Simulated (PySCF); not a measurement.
# C₄H₄N₂Se: runs on many settings

Which settings matter for C₄H₄N₂Se (`[H]/N=C\c1cn[se]c1`)?

The runs use PySCF 2.14.0, with density-fitted response routines of our own; the level of theory stands in each step. All values are computed, except where a source is named. Atoms count from 0, in the outputs and in this text.

## (1) The starting structure

11 atoms, charge 0, multiplicity 1; geometry from: GFN2-xTB.

Bonds of the start (Å): N0–C1 1.26, C1–C2 1.46, C2–C3 1.42, C3–N4 1.30, N4–Se5 1.78, Se5–C6 1.84, C6–C2 1.38, N0–H7 1.02, C1–H8 1.09, C3–H9 1.08, C6–H10 1.07.

## (2) TDDFT and polarisability: PBE0/def2-SVPD

What the job is given:

```
{"job": {"kind": "uv", "xc": "PBE0", "basis": "def2-SVPD", "nstates": 25, "ntriplets": 2, "tda": false, "grid": 4, "scf": {"aux": "def2-universal-jkfit"}}, "charge": 0, "multiplicity": 1}
N     -2.247581    -0.482717     0.492630
C     -1.349828     0.385227     0.333825
C      0.056252     0.194760    -0.004025
C      0.691200    -1.060239    -0.224806
N      1.955510    -1.076099    -0.519506
Se     2.617435     0.576431    -0.576907
C      0.954581     1.227038    -0.152652
H     -1.946493    -1.447968     0.366478
H     -1.655747     1.420825     0.464491
H      0.182833    -2.010704    -0.162126
H      0.747262     2.276117    -0.043365
```

Method: TDDFT PBE0/def2-SVPD, vertical, gas phase, core orbitals frozen in the response.

The run is started by

```
> OMP_NUM_THREADS=1 python probes_run.py task.json out
```

The driver reads the jobs from task.json and runs them one after another.

Standard output:

```text
final grid: 263208 points
cycle   1  E = -2664.7328590271  dE =  3.663e-01  |g| = 4.504e-01  |ddm| = 6.825e+00
cycle   2  E = -2664.6363849944  dE =  9.647e-02  |g| = 7.798e-01  |ddm| = 4.067e+00
cycle   3  E = -2664.7782809796  dE = -1.419e-01  |g| = 1.271e-01  |ddm| = 2.957e+00
cycle   4  E = -2664.7813445988  dE = -3.064e-03  |g| = 6.352e-02  |ddm| = 3.048e-01
cycle   5  E = -2664.7823949731  dE = -1.050e-03  |g| = 1.754e-02  |ddm| = 1.495e-01
cycle   6  E = -2664.7824660251  dE = -7.105e-05  |g| = 7.370e-03  |ddm| = 4.647e-02
cycle   7  E = -2664.7824782363  dE = -1.221e-05  |g| = 1.220e-03  |ddm| = 1.276e-02
cycle   8  E = -2664.7824785746  dE = -3.382e-07  |g| = 5.282e-04  |ddm| = 4.187e-03
cycle   9  E = -2664.7824786489  dE = -7.437e-08  |g| = 1.434e-04  |ddm| = 1.251e-03
cycle  10  E = -2664.7824786534  dE = -4.475e-09  |g| = 6.185e-05  |ddm| = 5.621e-04
cycle  11  E = -2664.7824786540  dE = -5.812e-10  |g| = 4.492e-05  |ddm| = 2.486e-04
cycle  12  E = -2664.7824786545  dE = -5.502e-10  |g| = 7.719e-06  |ddm| = 1.165e-04
converged SCF energy = -2664.7824786545

Static polarisability (au): isotropic 85.513, principal 51.661 79.486 125.392

Singlet excitations
state   eV       nm        f      main configurations
  1   4.4606    278.0   0.00226   H-1->L 0.86, H-1->L+1 0.12
  2   4.9889    248.5   0.19950   H->L 0.86
  3   5.1112    242.6   0.00233   H-3->L 0.60, H-1->L+1 0.28
  4   5.2393    236.6   0.00022   H->L+2 0.91
  5   5.5432    223.7   0.00002   H-1->L+1 0.56, H-3->L 0.32, H-1->L 0.09
  6   5.6593    219.1   0.08069   H->L+1 0.65, H-2->L 0.26
  7   5.8040    213.6   0.04344   H-2->L 0.63, H->L+1 0.25
  8   5.9584    208.1   0.00150   H-2->L+2 0.94
  9   6.0187    206.0   0.02376   H-1->L+2 0.72, H-3->L+2 0.18
 10   6.1884    200.3   0.00035   H-3->L+1 0.91
 11   6.3784    194.4   0.04714   H-2->L+1 0.48, H-3->L+2 0.35, H-1->L+2 0.13
 12   6.6713    185.8   0.33207   H-2->L+1 0.42, H-3->L+2 0.38, H-1->L+2 0.09
 13   6.9681    177.9   0.02885   H->L+3 0.85, H->L+4 0.11
 14   7.0206    176.6   0.00291   H->L+4 0.81, H->L+3 0.09
 15   7.3366    169.0   0.00095   H-5->L 0.80
 16   7.3376    169.0   0.00109   H-1->L+4 0.63, H-4->L 0.16, H-1->L+5 0.10
 17   7.4335    166.8   0.13518   H-4->L 0.59, H-1->L+5 0.13, H-1->L+3 0.11
 18   7.4733    165.9   0.02305   H-1->L+3 0.44, H-1->L+5 0.22, H-1->L+4 0.17
 19   7.4830    165.7   0.00078   H->L+5 0.94
 20   7.6348    162.4   0.00906   H-2->L+4 0.56, H-2->L+3 0.33
 21   7.7187    160.6   0.01132   H-2->L+3 0.57, H-2->L+4 0.36
 22   7.7638    159.7   0.03761   H-1->L+5 0.46, H-1->L+3 0.40
 23   7.8919    157.1   0.01248   H->L+6 0.92
 24   8.0066    154.9   0.00589   H->L+7 0.91
 25   8.0727    153.6   0.01245   H-3->L+4 0.72, H-1->L+7 0.14

Triplet excitations (Tamm-Dancoff, eV): 3.5113 3.7964
```

It took 35 s on 1 thread of AMD EPYC 9R45, shared host; peak memory 0.83 GiB.

Frontier orbitals and where they lie:

```csv
orbital,eV,atoms
HOMO−3,-8.58,"N4 57 %, C3 10 %, Se5 10 %"
HOMO−2,-8.22,"C6 29 %, N4 23 %, Se5 15 %"
HOMO−1,-7.73,"N0 57 %, C1 14 %, H7 7 %"
HOMO,-7.49,"Se5 38 %, C2 16 %, N0 13 %"
LUMO,-1.82,"C6 28 %, Se5 21 %, C2 12 %"
LUMO+1,-0.87,"C3 21 %, N4 20 %, C1 19 %"
LUMO+2,-0.79,"Se5 68 %, N4 14 %, C6 9 %"
```

With each of the 25 states as a Gaussian band of 0.4 eV half-width at 1/e, the curve within the window shown has maxima at 247 nm (ε 8,400), 216 nm (ε 5,900), 186 nm (ε 16,000), 166 nm (ε 8,800) L/(mol cm). Beyond the last state computed it falls off for lack of states. The curve at chosen wavelengths:

| nm | ε (L/mol/cm) |
| --- | --- |
| 148 | 732 |
| 155 | 3684 |
| 162 | 7874 |
| 169 | 8491 |
| 176 | 9658 |
| 183 | 14799 |
| 190 | 14099 |
| 196 | 9383 |
| 203 | 5952 |
| 210 | 5712 |
| 217 | 5940 |
| 224 | 5642 |
| 231 | 5913 |
| 238 | 7212 |
| 245 | 8346 |
| 252 | 8054 |
| 259 | 6367 |
| 266 | 4208 |
| 273 | 2397 |
| 279 | 1348 |
| 286 | 638 |
| 293 | 288 |
| 300 | 129 |
| 307 | 58 |
| 314 | 27 |
| 321 | 13 |

Further results of this job:

```csv
property,computed
dipole moment (D),2.25
polarisability (Å³),12.67
HOMO–LUMO gap (eV),5.68
−ε(HOMO) (eV),7.49
```

## (3) Spin-spin couplings: KT2/aug-pcSseg-1

Settings changed since step 2:

```diff
@@ -1,2 +1,2 @@
-{"job": {"kind": "uv", "xc": "PBE0", "basis": "def2-SVPD", "nstates": 25, "ntriplets": 2, "tda": false, "grid": 4, "scf": {"aux": "def2-universal-jkfit"}}, "charge": 0, "multiplicity": 1}
+{"job": {"kind": "j", "xc": "KT2", "basis": "aug-pcSseg-1"}, "charge": 0, "multiplicity": 1}
 N     -2.247581    -0.482717     0.492630
```

Method: KT2/aug-pcSseg-1 indirect spin-spin coupling, non-relativistic, gas phase.

Standard output:

```text
coarse grid: 48184 points
cycle   1  E = -2679.4175675515  dE =  1.926e-01  |g| = 7.383e-01  |ddm| = 9.733e+00
cycle   2  E = -2678.9690027238  dE =  4.486e-01  |g| = 1.416e+00  |ddm| = 6.645e+00
cycle   3  E = -2679.4620695397  dE = -4.931e-01  |g| = 4.030e-01  |ddm| = 5.220e+00
cycle   4  E = -2679.4927029263  dE = -3.063e-02  |g| = 2.469e-01  |ddm| = 1.539e+00
cycle   5  E = -2679.5081993047  dE = -1.550e-02  |g| = 7.776e-02  |ddm| = 7.766e-01
cycle   6  E = -2679.5098179913  dE = -1.619e-03  |g| = 3.814e-02  |ddm| = 2.712e-01
cycle   7  E = -2679.5101455830  dE = -3.276e-04  |g| = 8.505e-03  |ddm| = 8.839e-02
cycle   8  E = -2679.5101624497  dE = -1.687e-05  |g| = 2.820e-03  |ddm| = 3.793e-02
cycle   9  E = -2679.5101642266  dE = -1.777e-06  |g| = 9.887e-04  |ddm| = 9.331e-03
final grid: 101384 points
cycle  10  E = -2679.5101005596  dE =  1.009e-06  |g| = 2.239e-03  |ddm| = 2.420e-02
cycle  11  E = -2679.5100931616  dE =  7.398e-06  |g| = 5.773e-03  |ddm| = 1.890e-02
cycle  12  E = -2679.5101017933  dE = -8.632e-06  |g| = 6.825e-04  |ddm| = 1.379e-02
cycle  13  E = -2679.5101019033  dE = -1.100e-07  |g| = 1.243e-04  |ddm| = 1.801e-03
cycle  14  E = -2679.5101019069  dE = -3.581e-09  |g| = 3.385e-05  |ddm| = 3.221e-04
cycle  15  E = -2679.5101019072  dE = -2.751e-10  |g| = 6.498e-06  |ddm| = 1.086e-04
converged SCF energy = -2679.5101019072

Indirect spin-spin couplings (Hz)
  i      j    bonds     total        FC       PSO       DSO        SD
  0 N    1 C    1    -14.597   -20.039     7.032    -0.055    -1.535
  0 N    2 C    2      2.808     2.748    -0.077     0.012     0.125
  0 N    3 C    3     -0.466    -0.305     0.065    -0.008    -0.218
  0 N    4 N    4     -0.291    -0.144    -0.031    -0.008    -0.109
  0 N    6 C    3     -2.334    -0.961    -0.423     0.024    -0.974
  0 N    7 H    1    -55.915   -54.409    -1.024    -0.256    -0.226
  0 N    8 H    2     -9.501   -10.778     1.158     0.210    -0.091
  0 N   10 H    4      0.570     0.657    -0.196     0.108     0.001
  1 C    2 C    1     56.137    58.155    -2.343     0.325         -
  1 C    3 C    2      2.058     1.893     0.125     0.040         -
  1 C    4 N    3     -0.598    -0.256    -0.212     0.021    -0.152
  1 C    6 C    2      0.344     0.270     0.015     0.059         -
  1 C    7 H    2     -9.366    -6.529    -2.160    -0.677         -
  1 C    8 H    1    175.225   174.394    -0.182     1.013         -
  1 C    9 H    3      0.229     0.325    -0.124     0.028         -
  1 C   10 H    3      3.348     3.321    -0.109     0.137         -
  2 C    3 C    1     65.761    69.869    -4.474     0.366         -
  2 C    4 N    2      4.054     3.514     0.279    -0.019     0.281
  2 C    6 C    1     80.236    86.214    -6.359     0.381         -
  2 C    7 H    3      9.789     9.789    -0.174     0.174         -
  2 C    8 H    2     11.806    12.133    -0.320    -0.007         -
  2 C    9 H    2      9.453    10.018    -0.455    -0.110         -
  2 C   10 H    2      1.605     2.557    -0.793    -0.158         -
  3 C    4 N    1     -6.155   -11.019     6.072    -0.137    -1.071
  3 C    6 C    2      0.724     0.904    -0.264     0.084         -
  3 C    7 H    4     -0.948    -0.946    -0.501     0.498         -
  3 C    8 H    3      4.134     4.107     0.369    -0.342         -
  3 C    9 H    1    177.906   176.710    -0.019     1.215         -
  3 C   10 H    3      8.471     8.679     0.262    -0.470         -
  4 N    6 C    2     -2.697    -3.610     1.658     0.001    -0.746
  4 N    9 H    2    -12.673   -13.685     0.976     0.040    -0.005
  4 N   10 H    3      1.982     1.564     0.140     0.285    -0.007
  6 C    7 H    4     -1.341    -1.644     0.506    -0.203         -
  6 C    8 H    3      0.836     0.815    -0.271     0.292         -
  6 C    9 H    3      5.653     5.814     0.270    -0.431         -
  6 C   10 H    1    182.086   180.993    -0.252     1.345         -
  7 H    8 H    3     24.916    25.916     3.120    -4.120         -
  7 H    9 H    5      0.378    -0.185    -2.707     3.270         -
  7 H   10 H    5      0.445     0.488     1.214    -1.257         -
  8 H    9 H    4     -0.789    -0.627     1.471    -1.632         -
  9 H   10 H    4      0.155     0.501     1.744    -2.089         -
```

It took 31 s on 1 thread of AMD EPYC 9R45, shared host; peak memory 0.84 GiB.

The basis is not made for couplings: without tight functions at the nuclei these values are rough.

A choice of the couplings up to four bonds, sorted by the number of bonds; isotopes 13C, 1H, 15N:

```
  pair  bonds  J (Hz)  Fermi contact (Hz)  dihedral (°)
C6–H10      1   182.1               181.0             –
 C3–H9      1   177.9               176.7             –
 C1–H8      1   175.2               174.4             –
 C2–C6      1    80.2                86.2             –
 C2–C3      1    65.8                69.9             –
 C1–C2      1    56.1                58.2             –
 N0–H7      1   -55.9               -54.4             –
 N0–C1      1   -14.6               -20.0             –
 C3–N4      1    -6.2               -11.0             –
 N4–H9      2   -12.7               -13.7             –
 C2–H8      2    11.8                12.1             –
 N0–H8      2    -9.5               -10.8             –
 C2–H9      2     9.5                10.0             –
 C1–H7      2    -9.4                -6.5             –
 C2–N4      2     4.1                 3.5             –
 N0–C2      2     2.8                 2.7             –
 N4–C6      2    -2.7                -3.6             –
 C1–C3      2     2.1                 1.9             –
 H7–H8      3    24.9                25.9           180
 C2–H7      3     9.8                 9.8             0
C3–H10      3     8.5                 8.7           180
 C6–H9      3     5.7                 5.8          -180
 C3–H8      3     4.1                 4.1          -180
C1–H10      3     3.3                 3.3             0
 N0–C6      3    -2.3                -1.0          -180
N4–H10      3     2.0                 1.6          -180
 C6–H7      4    -1.3                -1.6             –
```

The spin-dipole term was solved for some atoms only; pairs without it lack that part.

The response was solved for the nuclei of C, H, N alone, so couplings that need other nuclei can be missing.

Quadrupole couplings from the field gradients of the same density:

```csv
atom,isotope,eQq/h (MHz),η
N0,14N,-4.504,0.34
N4,14N,-4.429,0.34
```

## (4) NMR shieldings: BP86/aug-pcSseg-1

Settings changed since step 3:

```diff
@@ -1,2 +1,2 @@
-{"job": {"kind": "j", "xc": "KT2", "basis": "aug-pcSseg-1"}, "charge": 0, "multiplicity": 1}
+{"job": {"kind": "nmr", "xc": "BP86", "basis": "aug-pcSseg-1", "pop": true, "grid": 3}, "charge": 0, "multiplicity": 1}
 N     -2.247581    -0.482717     0.492630
```

Method: GIAO BP86/aug-pcSseg-1 NMR shielding, non-relativistic, gas phase.

Standard output:

```text
coarse grid: 48184 points
cycle   1  E = -2665.7523134188  dE =  1.496e-01  |g| = 1.064e+00  |ddm| = 9.594e+00
cycle   2  E = -2665.2195804600  dE =  5.327e-01  |g| = 1.707e+00  |ddm| = 6.330e+00
cycle   3  E = -2665.7473924396  dE = -5.278e-01  |g| = 6.493e-01  |ddm| = 5.834e+00
cycle   4  E = -2665.8533783141  dE = -1.060e-01  |g| = 2.498e-01  |ddm| = 1.947e+00
cycle   5  E = -2665.8634319515  dE = -1.005e-02  |g| = 1.438e-01  |ddm| = 8.980e-01
cycle   6  E = -2665.8691015880  dE = -5.670e-03  |g| = 6.077e-02  |ddm| = 4.060e-01
cycle   7  E = -2665.8699505888  dE = -8.490e-04  |g| = 1.039e-02  |ddm| = 1.296e-01
cycle   8  E = -2665.8699700294  dE = -1.944e-05  |g| = 5.484e-03  |ddm| = 3.469e-02
cycle   9  E = -2665.8699774944  dE = -7.465e-06  |g| = 1.286e-03  |ddm| = 1.491e-02
final grid: 143936 points
cycle  10  E = -2665.8699076085  dE =  2.387e-06  |g| = 3.443e-03  |ddm| = 3.142e-02
cycle  11  E = -2665.8698863831  dE =  2.123e-05  |g| = 9.986e-03  |ddm| = 2.770e-02
cycle  12  E = -2665.8699104217  dE = -2.404e-05  |g| = 5.788e-04  |ddm| = 2.081e-02
cycle  13  E = -2665.8699105003  dE = -7.865e-08  |g| = 2.008e-04  |ddm| = 1.729e-03
cycle  14  E = -2665.8699105099  dE = -9.622e-09  |g| = 5.460e-05  |ddm| = 5.034e-04
cycle  15  E = -2665.8699105106  dE = -6.753e-10  |g| = 8.054e-06  |ddm| = 1.607e-04
converged SCF energy = -2665.8699105106

GIAO shielding tensors (ppm)
atom      isotropic    diamagn.    paramagn.     s11        s22        s33       span
  0 N      -71.476     303.428    -374.904   -346.845    -95.809    228.224    575.069
  1 C       18.728     248.844    -230.117    -85.065     27.949    113.298    198.363
  2 C       37.643     222.298    -184.655    -15.069     21.798    106.200    121.269
  3 C       23.147     243.640    -220.493    -58.513     13.244    114.709    173.222
  4 N     -104.671     309.854    -414.525   -343.813   -158.182    187.981    531.794
  5 Se     670.306    3001.043   -2330.737    201.746    769.466   1039.707    837.961
  6 C       15.832     225.015    -209.183    -92.513      6.582    133.428    225.941
  7 H       20.747      33.561     -12.814     12.496     23.205     26.540     14.044
  8 H       22.778      19.748       3.030     19.132     22.094     27.107      7.975
  9 H       22.507      22.684      -0.177     18.999     22.492     26.030      7.031
 10 H       22.777      28.209      -5.432     18.556     22.140     27.635      9.079
```

It took 37 s on 1 thread of AMD EPYC 9R45, shared host; peak memory 0.85 GiB.

Shifts follow as δ = σ(reference) − σ, with reference shieldings (ppm) from runs at the same level and on the same kind of geometry: 1H TMS 31.66, 13C TMS 182.7, 15N NH3 257.7. The references are single molecules in the gas phase, so shifts against H2O, NH3, PH3, H3PO4 or CFCl3 are not on the usual liquid scales and can be off by tens of ppm.

```
atoms                                           environment  σ (ppm)  δ (ppm)
   C6                 aromatic CH next to the ring selenium     15.8    166.8
   C1                                            C=N carbon     18.7    163.9
   C3                   aromatic CH next to a ring nitrogen     23.1    159.5
   C2                           substituted aromatic carbon     37.6    145.0
   H7                         hydrogen on an imine nitrogen    20.75    10.91
   H9    hydrogen on an aromatic CH next to a ring nitrogen    22.51     9.15
  H10  hydrogen on an aromatic CH next to the ring selenium    22.78     8.88
   H8                              hydrogen on a C=N carbon    22.78     8.88
   N4                    pyridine-type nitrogen of an azole   -104.7    362.4
   N0                                        imine nitrogen    -71.5    329.2
  Se5         selenium bonded to C, N, in a 5-membered ring      670        –
```

Charges from the same density, by scheme (e):

```csv
atoms,IAO,Hirshfeld,ESP fit
N0,-0.43,-0.22,-0.73
C1,0.03,0.04,0.36
C2,-0.09,-0.04,-0.10
C3,-0.03,0.00,0.25
N4,-0.45,-0.20,-0.42
Se5,0.57,0.23,0.29
C6,-0.33,-0.08,-0.36
```

Mulliken charges and Mayer bond orders break down with diffuse functions, so they are left out here.

With diffuse functions Mulliken charges and Mayer bond orders lose their meaning; the other schemes are steadier.

Ring of atoms C2, C3, N4, Se5, C6: NICS(0) -10.2, NICS(1) -9.7, NICS(1)zz -24.5 ppm (means of both faces).

## (5) NMR shieldings: OLYP/def2-TZVP in dimethylsulfoxide

Settings changed since step 4:

```diff
@@ -1,2 +1,2 @@
-{"job": {"kind": "nmr", "xc": "BP86", "basis": "aug-pcSseg-1", "pop": true, "grid": 3}, "charge": 0, "multiplicity": 1}
+{"job": {"kind": "nmr", "xc": "OLYP", "basis": "def2-TZVP", "solvent": "dimethylsulfoxide", "pop": false, "grid": 1}, "charge": 0, "multiplicity": 1}
 N     -2.247581    -0.482717     0.492630
```

Level: GIAO OLYP/def2-TZVP NMR shielding, non-relativistic, IEF-PCM dimethylsulfoxide.

Standard output:

```text
final grid: 48184 points
cycle   1  E = -2666.4708992469  dE =  2.177e-01  |g| = 6.260e-01  |ddm| = 3.264e+00
cycle   2  E = -2666.2130670438  dE =  2.578e-01  |g| = 1.189e+00  |ddm| = 2.708e+00
cycle   3  E = -2666.5449607020  dE = -3.319e-01  |g| = 2.073e-01  |ddm| = 2.211e+00
cycle   4  E = -2666.5525822284  dE = -7.622e-03  |g| = 1.156e-01  |ddm| = 2.197e-01
cycle   5  E = -2666.5559791484  dE = -3.397e-03  |g| = 3.264e-02  |ddm| = 1.354e-01
cycle   6  E = -2666.5562382605  dE = -2.591e-04  |g| = 1.312e-02  |ddm| = 4.025e-02
cycle   7  E = -2666.5562742685  dE = -3.601e-05  |g| = 4.450e-03  |ddm| = 1.265e-02
cycle   8  E = -2666.5562783891  dE = -4.121e-06  |g| = 9.188e-04  |ddm| = 5.263e-03
cycle   9  E = -2666.5562785506  dE = -1.615e-07  |g| = 4.782e-04  |ddm| = 1.422e-03
cycle  10  E = -2666.5562786025  dE = -5.197e-08  |g| = 1.600e-04  |ddm| = 4.961e-04
cycle  11  E = -2666.5562786092  dE = -6.620e-09  |g| = 5.034e-05  |ddm| = 1.635e-04
cycle  12  E = -2666.5562786097  dE = -5.875e-10  |g| = 1.331e-05  |ddm| = 5.628e-05
converged SCF energy = -2666.5562786097

GIAO shielding tensors (ppm)
atom      isotropic    diamagn.    paramagn.     s11        s22        s33       span
  0 N      -33.032     332.625    -365.657   -272.071    -70.401    243.377    515.447
  1 C       27.458     252.272    -224.814    -70.577     32.525    120.426    191.003
  2 C       48.535     245.592    -197.057     -2.320     30.825    117.100    119.420
  3 C       32.144     258.350    -226.206    -45.670     18.746    123.355    169.026
  4 N      -72.466     325.253    -397.719   -286.583   -132.639    201.825    488.408
  5 Se     810.608    3006.136   -2195.528    414.379    889.867   1127.578    713.200
  6 C       21.215     258.445    -237.229    -87.022     10.467    140.201    227.223
  7 H       21.535      36.767     -15.231     15.228     22.835     26.542     11.314
  8 H       23.032      30.391      -7.359     19.428     22.321     27.347      7.919
  9 H       22.597      33.085     -10.488     19.066     22.549     26.177      7.111
 10 H       22.495      30.730      -8.235     18.369     21.865     27.251      8.883
```

Run time: 12 s. Hardware: 1 thread of AMD EPYC 9R45, shared host; peak memory 1.1 GiB.

In short: σ C6 21.2, C1 27.5, C3 32.1, C2 48.5, H7 21.54, H10 22.50 ppm.

(Continued in part 2 of 2.)
